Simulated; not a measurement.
# Sc: a trial structure relaxed, part 3 of 3

Aim: relax Sc from this start, alpha-boron type (R-3m, No. 166), and see where it ends.

DFT PBE, scalar-relativistic, plane waves, PAW. The steps go on from the part before.

### Step 4. The relaxation

Contents of input.yaml:

```yaml
crystal:
  lattice:
    - [3.5770013185, 2.0651826741, 8.2717718088]
    - [-3.5770013185, 2.0651826741, 8.2717718088]
    - [0.0, -4.1303653482, 8.2717718088]
  atoms:
    - { symbol: Sc, position: [0.0739145858, 0.540103876, 0.0739145858] }
    - { symbol: Sc, position: [0.0739145858, 0.0739145858, 0.540103876] }
    - { symbol: Sc, position: [0.540103876, 0.0739145858, 0.0739145858] }
    - { symbol: Sc, position: [0.9260854142, 0.459896124, 0.9260854142] }
    - { symbol: Sc, position: [0.459896124, 0.9260854142, 0.9260854142] }
    - { symbol: Sc, position: [0.9260854142, 0.9260854142, 0.459896124] }
    - { symbol: Sc, position: [0.2231943367, 0.6315105258, 0.2231943367] }
    - { symbol: Sc, position: [0.2231943367, 0.2231943367, 0.6315105258] }
    - { symbol: Sc, position: [0.6315105258, 0.2231943367, 0.2231943367] }
    - { symbol: Sc, position: [0.7768056633, 0.3684894742, 0.7768056633] }
    - { symbol: Sc, position: [0.3684894742, 0.7768056633, 0.7768056633] }
    - { symbol: Sc, position: [0.7768056633, 0.7768056633, 0.3684894742] }
basis:
  ecutwfc: 420
kpoints:
  mp_grid: { grid: [6, 6, 6] }
hamiltonian:
  xc: pbe
scf:
  occupations: { method: gaussian, width: 0.1 }
output:
  forces: true
  stress: true
  eigenvalues: true
relax:
  adjacent_minimum: "off"
  f_tol: 0.01
  max_steps: 80
  cell: { stress_tol: 0.05 }
```

The program printed:

```text
Warning: RAYON_NUM_THREADS=1 ignored (pool sized by the plan → 1); use --threads N
Engine: dft, x86_64-unknown-linux-gnu
Pseudopotentials: kind: paw
Pseudopotential: Sc, paw, valence charge 11, recommended cutoff 420 eV (normal), Sc.paw
Functional definition: PBE
  parameter kappa = 0.804
  parameter beta = 0.06672455060314922
  exchange = pbe_x(kappa = kappa, mu = beta*pi^2/3)
  correlation = pbe_c(beta = beta)
Crystal: 12 atoms, lattice volume = 366.629 Å³
Basis set: ecut = 420 eV, 7179 PW (Γ), exchange–correlation on 128×128×128 points (8 copies of the dense FFT grid, shifted against one another)
Bands: 80, of which v1, the nominal top of the filled ones, is band 66 counted from 1 (65 counted from 0)
Symmetry: 12 space group operations
Space group: R-3m (ITA 166), of the structure as read, at distance tolerance 7.2e-5 Å
k-points: 32 of 216
Non-local potential: Sc, projectors of the file, l = 0: 3, l = 1: 2, l = 2: 3, l = 3: 1
PAW form: soft (Blöchl's): semilocal exchange-correlation on the pseudo side does not see the compensation charge
PAW one-centre angular grid: Sc, 590 points (default); XC on 64 Gauss nodes
Initial density: superposition of atomic densities (neutral atoms: chi_scale 0, normalization atom), corrected by the library's trained network
Initial wavefunctions: pseudopotential atomic-orbital guess
Functional: x = pbe(κ = 0.804, μ = 0.2195149727645171), c = pbe(β = 0.06672455060314922)
SCF iter   1: F=—  HF=-25618.826447 eV  |F-HF|=—  |Δ(HF+E_count)|=         —  Δρ=7.08e-3  dr2=1.07e0  ethr=1.77e-3  ⟨swp⟩=8.4  Hψ=11852  notcnv=0
preconditioner: auto → LDOS  [metal: Δε(μ)=0.006 eV  Ē_g=1.666 eV  σ=0.100 eV  W_gap=0.03  n_scr=78 (ndim 8)  ℏωp=11.6 eV  f_vac=0.029  D(μ)=21.14/eV (n_scr^D=212)  β→1.0]
SCF iter   2: F=—  HF=-25618.774338 eV  |F-HF|=—  |Δ(HF+E_count)|=   5.21e-2  Δρ=3.11e-3  dr2=1.40e-1  ethr=8.11e-4  ⟨swp⟩=2.2  Hψ=3755  notcnv=0  defer=57
SCF iter   3: F=—  HF=-25618.770685 eV  |F-HF|=—  |Δ(HF+E_count)|=   3.65e-3  Δρ=1.05e-3  dr2=1.57e-2  ethr=1.06e-4  ⟨swp⟩=2.0  Hψ=2980  notcnv=0  defer=57
SCF iter   4: F=—  HF=-25618.769888 eV  |F-HF|=—  |Δ(HF+E_count)|=   7.97e-4  Δρ=3.16e-4  dr2=5.06e-4  ethr=1.19e-5  ⟨swp⟩=2.3  Hψ=3345  notcnv=0  defer=57
SCF iter   5: F=—  HF=-25618.769913 eV  |F-HF|=—  |Δ(HF+E_count)|=   2.48e-5  Δρ=8.39e-5  dr2=2.68e-5  ethr=3.84e-7  ⟨swp⟩=2.0  Hψ=3791  notcnv=0  defer=57
SCF iter   6: F=—  HF=-25618.769795 eV  |F-HF|=—  |Δ(HF+E_count)|=   1.18e-4  Δρ=3.19e-5  dr2=5.13e-6  ethr=2.03e-8  ⟨swp⟩=2.0  Hψ=3853  notcnv=0  defer=41
SCF iter   7: F=—  HF=-25618.769796 eV  |F-HF|=—  |Δ(HF+E_count)|=   1.04e-6  Δρ=9.70e-6  dr2=4.75e-7  ethr=3.88e-9  ⟨swp⟩=2.0  Hψ=3695  notcnv=0  defer=41
SCF iter   8: F=-25618.769796 eV  HF=-25618.769796 eV  |F-HF|=2.61e-8  |Δ(HF+E_count)|=   6.51e-8  Δρ=3.04e-6  dr2=2.46e-8  ethr=7.58e-11  ⟨swp⟩=13.6  Hψ=9599  notcnv=0
SCF 1 converged in 8 iterations: F = -25618.769796 eV  dr2 = 2.46e-8
relax step   1: F+E_penalty+E_count = -25618.76979565 eV  Δ(F+E_penalty+E_count) = +0.000e0 eV  max|allowed force component| = 2.474e-2 eV/Å  Δτ_max = 0.0000 Å  P = -0.148 GPa  Ω = 366.629 Å³  (8 SCF iters, dr2 threshold 1.00e-7 eV, accepted)
Crystal: 12 atoms, lattice volume = 364.865 Å³
Basis set: ecut = 420 eV, 7059 PW (Γ), exchange–correlation on 128×128×128 points (8 copies of the dense FFT grid, shifted against one another)
Initial density: handed on by an earlier stage of this run
Initial wavefunctions: those handed on with the density
iter 1 solved again at ethr=4.79e-6 eV; its pass at ethr=3.10e-3 eV (dr2=6.32e-3 eV) is discarded
SCF iter   1: F=—  HF=-25618.772246 eV  |F-HF|=—  |Δ(HF+E_count)|=         —  Δρ=6.02e-4  dr2=6.52e-3  ethr=4.79e-6  ⟨swp⟩=1.9  Hψ=9234  notcnv=0
preconditioner: auto → LDOS  [metal: Δε(μ)=0.001 eV  Ē_g=1.642 eV  σ=0.100 eV  W_gap=0.01  n_scr=78 (ndim 8)  ℏωp=11.7 eV  f_vac=0.030  D(μ)=22.44/eV (n_scr^D=218)  β→1.0]
SCF iter   2: F=—  HF=-25618.771796 eV  |F-HF|=—  |Δ(HF+E_count)|=   4.50e-4  Δρ=3.86e-4  dr2=1.82e-3  ethr=4.79e-6  ⟨swp⟩=2.0  Hψ=3153  notcnv=0
SCF iter   3: F=—  HF=-25618.771666 eV  |F-HF|=—  |Δ(HF+E_count)|=   1.30e-4  Δρ=7.72e-5  dr2=7.08e-5  ethr=1.38e-6  ⟨swp⟩=2.0  Hψ=3048  notcnv=0
SCF iter   4: F=—  HF=-25618.771539 eV  |F-HF|=—  |Δ(HF+E_count)|=   1.28e-4  Δρ=2.54e-5  dr2=3.38e-6  ethr=5.36e-8  ⟨swp⟩=2.1  Hψ=3536  notcnv=0
SCF iter   5: F=—  HF=-25618.771538 eV  |F-HF|=—  |Δ(HF+E_count)|=   2.05e-7  Δρ=6.34e-6  dr2=1.28e-7  ethr=2.56e-9  ⟨swp⟩=2.0  Hψ=3767  notcnv=0
SCF iter   6: F=-25618.771538 eV  HF=-25618.771538 eV  |F-HF|=6.30e-9  |Δ(HF+E_count)|=   7.73e-8  Δρ=2.06e-6  dr2=2.19e-8  ethr=7.97e-11  ⟨swp⟩=5.9  Hψ=8286  notcnv=0
SCF 2 converged in 6 iterations: F = -25618.771538 eV  dr2 = 2.19e-8
relax step   2: F+E_penalty+E_count = -25618.77153843 eV  Δ(F+E_penalty+E_count) = -1.743e-3 eV  max|allowed force component| = 3.013e-3 eV/Å  Δτ_max = 0.0047 Å  P = -0.010 GPa  Ω = 364.865 Å³  energy of the carried Pulay correction = +2.283e-4 eV  (6 SCF iters, dr2 threshold 1.05e-7 eV, accepted)
Crystal: 12 atoms, lattice volume = 364.642 Å³
iter 1 solved again at ethr=1.08e-7 eV; its pass at ethr=3.10e-3 eV (dr2=1.43e-4 eV) is discarded
SCF iter   1: F=—  HF=-25618.771862 eV  |F-HF|=—  |Δ(HF+E_count)|=         —  Δρ=1.30e-4  dr2=1.49e-4  ethr=1.08e-7  ⟨swp⟩=3.2  Hψ=11446  notcnv=0
preconditioner: auto → LDOS  [metal: Δε(μ)=0.013 eV  Ē_g=1.641 eV  σ=0.100 eV  W_gap=0.07  n_scr=78 (ndim 8)  ℏωp=11.7 eV  f_vac=0.030  D(μ)=22.49/eV (n_scr^D=218)  β→1.0]
SCF iter   2: F=—  HF=-25618.771844 eV  |F-HF|=—  |Δ(HF+E_count)|=   1.79e-5  Δρ=6.67e-5  dr2=2.47e-5  ethr=1.08e-7  ⟨swp⟩=2.0  Hψ=3164  notcnv=0
SCF iter   3: F=—  HF=-25618.771861 eV  |F-HF|=—  |Δ(HF+E_count)|=   1.70e-5  Δρ=1.98e-5  dr2=2.86e-6  ethr=1.87e-8  ⟨swp⟩=2.0  Hψ=4222  notcnv=0
SCF iter   4: F=—  HF=-25618.771713 eV  |F-HF|=—  |Δ(HF+E_count)|=   1.48e-4  Δρ=6.54e-6  dr2=2.48e-7  ethr=2.16e-9  ⟨swp⟩=2.3  Hψ=3856  notcnv=0
SCF iter   5: F=—  HF=-25618.771713 eV  |F-HF|=—  |Δ(HF+E_count)|=   1.97e-9  Δρ=1.52e-6  dr2=1.06e-8  ethr=1.88e-10  ⟨swp⟩=3.0  Hψ=4738  notcnv=0
SCF iter   6: F=-25618.771713 eV  HF=-25618.771713 eV  |F-HF|=7.60e-10  |Δ(HF+E_count)|=   4.27e-9  Δρ=5.23e-7  dr2=1.92e-9  ethr=6.16e-12  ⟨swp⟩=4.0  Hψ=7082  notcnv=0
SCF 3 converged in 6 iterations: F = -25618.771713 eV  dr2 = 1.92e-9
relax step   3: F+E_penalty+E_count = -25618.77171311 eV  Δ(F+E_penalty+E_count) = -1.747e-4 eV  max|allowed force component| = 2.527e-3 eV/Å  Δτ_max = 0.0017 Å  P = +0.009 GPa  Ω = 364.642 Å³  energy of the carried Pulay correction = +2.572e-4 eV  (6 SCF iters, dr2 threshold 8.13e-9 eV, accepted)
Initial wavefunctions: pseudopotential atomic-orbital guess (no wavefunctions were taken with the density)
iter 1 solved again at ethr=2.79e-7 eV; its pass at ethr=3.10e-3 eV (dr2=3.68e-4 eV) is discarded
SCF iter   1: F=—  HF=-25618.771574 eV  |F-HF|=—  |Δ(HF+E_count)|=         —  Δρ=8.01e-6  dr2=4.09e-8  ethr=2.79e-7  ⟨swp⟩=5.7  Hψ=18977  notcnv=0
eigensolver tolerance schedule: the retry pair's looser diagonalisation over-reported the residual by 8989.54 of it (diagonalisation noise at 4.21 of the residual, at the tolerance the schedule requests for it); recorded, not acted on — ethr = c·dr2/N_el stays at c = 1.0e-1
preconditioner: auto → LDOS  [metal: Δε(μ)=0.012 eV  Ē_g=1.641 eV  σ=0.100 eV  W_gap=0.07  n_scr=78 (ndim 8)  ℏωp=11.7 eV  f_vac=0.030  D(μ)=22.47/eV (n_scr^D=218)  β→1.0]
SCF iter   2: F=—  HF=-25618.771452 eV  |F-HF|=—  |Δ(HF+E_count)|=   1.22e-4  Δρ=2.43e-6  dr2=2.17e-8  ethr=3.10e-11  ⟨swp⟩=4.2  Hψ=5898  notcnv=0
SCF iter   3: F=—  HF=-25618.771452 eV  |F-HF|=—  |Δ(HF+E_count)|=   6.98e-9  Δρ=3.95e-7  dr2=6.14e-10  ethr=1.64e-11  ⟨swp⟩=2.1  Hψ=4375  notcnv=0
SCF iter   4: F=—  HF=-25618.771452 eV  |F-HF|=—  |Δ(HF+E_count)|=  6.18e-11  Δρ=1.51e-7  dr2=1.24e-10  ethr=1.00e-12  ⟨swp⟩=5.1  Hψ=7985  notcnv=0
SCF iter   5: F=-25618.771452 eV  HF=-25618.771452 eV  |F-HF|=1.09e-11  |Δ(HF+E_count)|=  1.82e-11  Δρ=5.22e-8  dr2=1.47e-11  ethr=1.00e-12  ⟨swp⟩=4.1  Hψ=7255  notcnv=0
SCF 4 converged in 5 iterations: F = -25618.771452 eV  dr2 = 1.47e-11
relax step   4: F+E_penalty+E_count = -25618.77145244 eV  Δ(F+E_penalty+E_count) = +2.607e-4 eV  max|allowed force component| = 2.549e-3 eV/Å  Δτ_max = 0.0000 Å  P = +0.010 GPa  Ω = 364.642 Å³  stress off target by 2.11e-2 GPa  SCF on the basis re-selected at this cell (its energy is not comparable with the rows above)  (5 SCF iters)
basis re-selected at this cell: Δ(F+E_penalty+E_count) = +2.607e-4 eV, ΔP = +0.000 GPa vs the last step (what re-selecting the basis moved, of the pressure what is left beyond the Pulay correction that the steps carried, after the strain that the cell walked since its last selection, with what the two solves' SCF thresholds leave and, on support functions, any second-order correction that the steps lacked; it is no measure of the basis error at this ecutwfc). This SCF's stress stands 2.11e-2 GPa from its target on what of the cell is left free (relax.cell.stress_tol is 5.00e-2 GPa) and its largest allowed force component is 2.55e-3 eV/Å (relax.f_tol is 1.00e-2 eV/Å): within both
SCF converged after 5 iterations
Free energy (F): -25618.771452 eV
Harris-Foulkes:  -25618.771452 eV  (|F-HF|=1.09e-11)
Internal energy: -25618.659081 eV  (E = F + TS)
E sigma→0 (E₀):  -25618.715267 eV
Entropy (-TS):   -0.112371 eV (-9.364 meV/atom)
Fermi energy:    6.885900 eV
--- Per-component energies (eV) ---
  E_band       = -2352.480644
  E_kinetic    = 3121.714767
  E_local      = -13187.306790  (includes V_loc(G=0)·N_el)
  E_nonlocal   = 1017.631313
  E_hartree    = 4817.003013
  E_xc         = -1241.492072
  E_vxc        = -1535.914119  (∫ρ·V_xc dr)
  E_paw        = -11472.092885  (= ΣΔE_a)
  E_vpaw       = -1402.612018  (= ΣTr[D̂ρ^β])
  E_aug_tail   = 0.000126  (compensation charges beyond the density's cutoff)
  E_ewald      = -8674.116553
  E_smearing   = -0.112371  (= −TS)
  E_closure    = 0.000000  (closes the sum)
  Σ components = -25618.771452   (vs F -25618.771452, Δ=0.00e0)
--- Forces (eV/Å), atoms counted from 1 ---
  atom   1  Sc     0.00122913    -0.00070964    -0.00049713
  atom   2  Sc     0.00000000     0.00141927    -0.00049713
  atom   3  Sc    -0.00122913    -0.00070964    -0.00049713
  atom   4  Sc    -0.00122913     0.00070964     0.00049713
  atom   5  Sc     0.00122913     0.00070964     0.00049713
  atom   6  Sc    -0.00000000    -0.00141927     0.00049713
  atom   7  Sc     0.00220782    -0.00127468    -0.00065004
  atom   8  Sc    -0.00000000     0.00254937    -0.00065004
  atom   9  Sc    -0.00220782    -0.00127468    -0.00065004
  atom  10  Sc    -0.00220782     0.00127468     0.00065004
  atom  11  Sc     0.00220782     0.00127468     0.00065004
  atom  12  Sc     0.00000000    -0.00254937     0.00065004
  max |Σ_I F_I| component: 5.35e-18 eV/Å
--- Stress (GPa, compression-positive) ---
        0.021052       0.000000      -0.000000
        0.000000       0.021052       0.000000
       -0.000000       0.000000      -0.013590
  P = ⅓ Tr σ = 0.0095 GPa (0.095 kbar)
--- Band table (eV; the first three rows and the last of 32) ---
  k-point 0: bands = ["-43.0961", "-43.0818", "-43.0818", "-43.0774", "-43.0643", "-43.0643", "-42.3741", "-42.2842", "-42.2842", "-42.2389", "-42.2181", "-42.2181", "-21.8137", "-21.8137", "-21.7954", "-21.7954", "-21.7779", "-21.7608", "-21.7550", "-21.7516", "-21.7497", "-21.7497", "-21.7319", "-21.6475", "-21.6475", "-21.6297", "-21.6297", "-21.6080", "-21.5787", "-21.5787", "-21.3726", "-21.2045", "-21.2045", "-21.1854", "-21.1854", "-21.1168", "-21.0887", "-20.9699", "-20.8741", "-20.8483", "-20.8483", "-20.8236", "-20.8236", "-20.7762", "-20.7762", "-20.6593", "-20.6593", "-20.5861", "2.3902", "4.5883", "4.8012", "5.3983", "5.5815", "5.8626", "5.8626", "5.8673", "5.8673", "6.0349", "6.0349", "6.1111", "6.2212", "6.2212", "6.2571", "6.3873", "6.6276", "6.6276", "6.7075", "6.9719", "7.0527", "7.0527", "7.1748", "7.1748", "7.3887", "7.5118", "7.5753", "7.5753", "7.8777", "7.8949", "7.8949", "7.9091"]
  k-point 1: bands = ["-43.0954", "-43.0834", "-43.0818", "-43.0759", "-43.0650", "-43.0643", "-42.3691", "-42.2900", "-42.2844", "-42.2505", "-42.2179", "-42.2057", "-21.8134", "-21.8101", "-21.7953", "-21.7939", "-21.7727", "-21.7580", "-21.7560", "-21.7509", "-21.7492", "-21.7477", "-21.7351", "-21.6528", "-21.6478", "-21.6362", "-21.6305", "-21.6052", "-21.5811", "-21.5777", "-21.3611", "-21.2344", "-21.2312", "-21.1693", "-21.1607", "-21.1113", "-21.0866", "-20.9757", "-20.8832", "-20.8545", "-20.8523", "-20.8234", "-20.8086", "-20.7741", "-20.7686", "-20.6614", "-20.6520", "-20.5964", "2.5227", "4.5543", "4.9647", "5.1229", "5.4243", "5.6111", "5.7358", "5.7764", "5.8501", "6.1124", "6.1530", "6.2144", "6.2661", "6.3778", "6.3975", "6.4698", "6.6374", "6.6533", "6.8166", "6.9620", "7.1060", "7.1092", "7.1983", "7.2123", "7.3940", "7.4494", "7.5692", "7.6499", "7.7755", "7.8657", "7.8740", "7.8858"]
  k-point 2: bands = ["-43.0936", "-43.0861", "-43.0818", "-43.0733", "-43.0666", "-43.0643", "-42.3548", "-42.3085", "-42.2848", "-42.2595", "-42.2175", "-42.1925", "-21.8130", "-21.8016", "-21.7953", "-21.7917", "-21.7601", "-21.7592", "-21.7498", "-21.7480", "-21.7466", "-21.7453", "-21.7425", "-21.6643", "-21.6509", "-21.6488", "-21.6318", "-21.5993", "-21.5867", "-21.5758", "-21.3313", "-21.2633", "-21.2596", "-21.1823", "-21.1464", "-21.0950", "-21.0627", "-20.9948", "-20.8905", "-20.8669", "-20.8583", "-20.8302", "-20.7907", "-20.7697", "-20.7384", "-20.6654", "-20.6397", "-20.6234", "2.9082", "4.2669", "4.6789", "5.2397", "5.3324", "5.4096", "5.5472", "5.7939", "5.9017", "6.0699", "6.1662", "6.2041", "6.5023", "6.5617", "6.6054", "6.6166", "6.7114", "6.7410", "6.9498", "6.9893", "7.1744", "7.2007", "7.2517", "7.3335", "7.3410", "7.4427", "7.5265", "7.6099", "7.7139", "7.7395", "7.8100", "7.8176"]
  k-point 31: bands = ["-43.0954", "-43.0821", "-43.0821", "-43.0782", "-43.0640", "-43.0640", "-42.3740", "-42.2842", "-42.2842", "-42.2389", "-42.2181", "-42.2181", "-21.8131", "-21.8131", "-21.7966", "-21.7966", "-21.7802", "-21.7687", "-21.7556", "-21.7480", "-21.7392", "-21.7370", "-21.7370", "-21.6499", "-21.6499", "-21.6294", "-21.6294", "-21.5934", "-21.5934", "-21.5932", "-21.3662", "-21.1953", "-21.1953", "-21.1904", "-21.1904", "-21.1164", "-21.0929", "-20.9698", "-20.8772", "-20.8481", "-20.8481", "-20.8231", "-20.8231", "-20.7762", "-20.7762", "-20.6595", "-20.6595", "-20.5862", "2.7613", "3.3609", "5.4037", "5.4100", "5.4100", "5.5503", "5.9337", "5.9999", "5.9999", "6.0775", "6.1977", "6.1977", "6.2712", "6.3668", "6.5121", "6.5121", "6.6907", "6.8839", "6.8839", "6.9401", "6.9401", "7.0305", "7.0305", "7.0479", "7.3258", "7.4837", "7.6319", "7.6812", "7.6812", "7.7487", "7.7487", "8.0137"]
--- Relaxed structure (3 steps of the walk, 3 accepted, 1 SCFs on fresh bases) ---
  F+E_penalty+E_count = -25618.77145244 eV   max|allowed force component| = 2.549e-3 eV/Å   (the final SCF, on the basis selected at the relaxed cell)
  cell:  # Å, volume = 364.6416 Å³
    - [3.573377028002289, 2.063090189033147, 8.243620023341897]
    - [-3.573377028002289, 2.063090189033147, 8.243620023341897]
    - [-7.417035748746022e-35, -4.1261803780662945, 8.243620023341897]
  atoms:
    - { symbol: Sc, position: [0.0741853842351641, 0.5391337844889584, 0.07418538423516408] }
    - { symbol: Sc, position: [0.07418538423516402, 0.07418538423516402, 0.5391337844889584] }
    - { symbol: Sc, position: [0.5391337844889584, 0.0741853842351641, 0.07418538423516408] }
    - { symbol: Sc, position: [0.9258146157648359, 0.46086621551104157, 0.9258146157648359] }
    - { symbol: Sc, position: [0.46086621551104157, 0.9258146157648359, 0.9258146157648359] }
    - { symbol: Sc, position: [0.9258146157648359, 0.9258146157648359, 0.46086621551104145] }
    - { symbol: Sc, position: [0.22310478237215692, 0.6313942321805717, 0.22310478237215683] }
    - { symbol: Sc, position: [0.22310478237215692, 0.22310478237215692, 0.6313942321805716] }
    - { symbol: Sc, position: [0.6313942321805717, 0.22310478237215692, 0.22310478237215683] }
    - { symbol: Sc, position: [0.7768952176278431, 0.36860576781942833, 0.776895217627843] }
    - { symbol: Sc, position: [0.36860576781942833, 0.7768952176278431, 0.776895217627843] }
    - { symbol: Sc, position: [0.7768952176278431, 0.7768952176278431, 0.3686057678194283] }
```

It took 2.3 min on 1 thread of an x86-64 CPU, shared host; peak memory 1.1 GiB.

Relaxation path:

```csv
step,E - E(step 1) (eV/cell),largest force component (eV/Å),pressure (GPa),volume (Å³)
1,0.0000,0.0247,-0.15,366.63
2,-0.0017,0.0030,-0.01,364.86
3,-0.0019,0.0025,0.01,364.64
4,-0.0017,0.0025,0.01,364.64
```

Step 1 is the start. Step 4 repeats the geometry before it on a plane-wave basis chosen anew for that cell, so its energy need not be comparable with the rows above.

Lengths and angles in the start's conventional setting:

|  | before | after | change |
| --- | --- | --- | --- |
| a (Å) | 7.154 | 7.147 | -0.1 % |
| b (Å) | 7.154 | 7.147 | -0.1 % |
| c (Å) | 24.815 | 24.731 | -0.3 % |
| volume (Å³/atom) | 30.55 | 30.39 | -0.5 % |
| shortest distance (Å) | 2.763 | 2.756 | -0.2 % |
| space group (0.01 Å) | R-3m | R-3m | same |

The run keeps the 12 symmetry operations of the start, so it could not have lowered the symmetry.

### Step 5. Results

The summary covers parts 1 to 3. Changes of volume or cell count from the first structure of part 1.

```
           quantity                                                                        value
cell (conventional)  a = 7.147 Å, b = 7.147 Å, c = 24.731 Å, α = 90.00°, β = 90.00°, γ = 120.00°
        space group                                                               R-3m (No. 166)
             volume                                                                30.39 Å³/atom
    gap on the mesh                                                                 none (metal)
```

The space group stayed R-3m, and from the first guess the volume went from 26.62 to 30.39 Å³/atom.
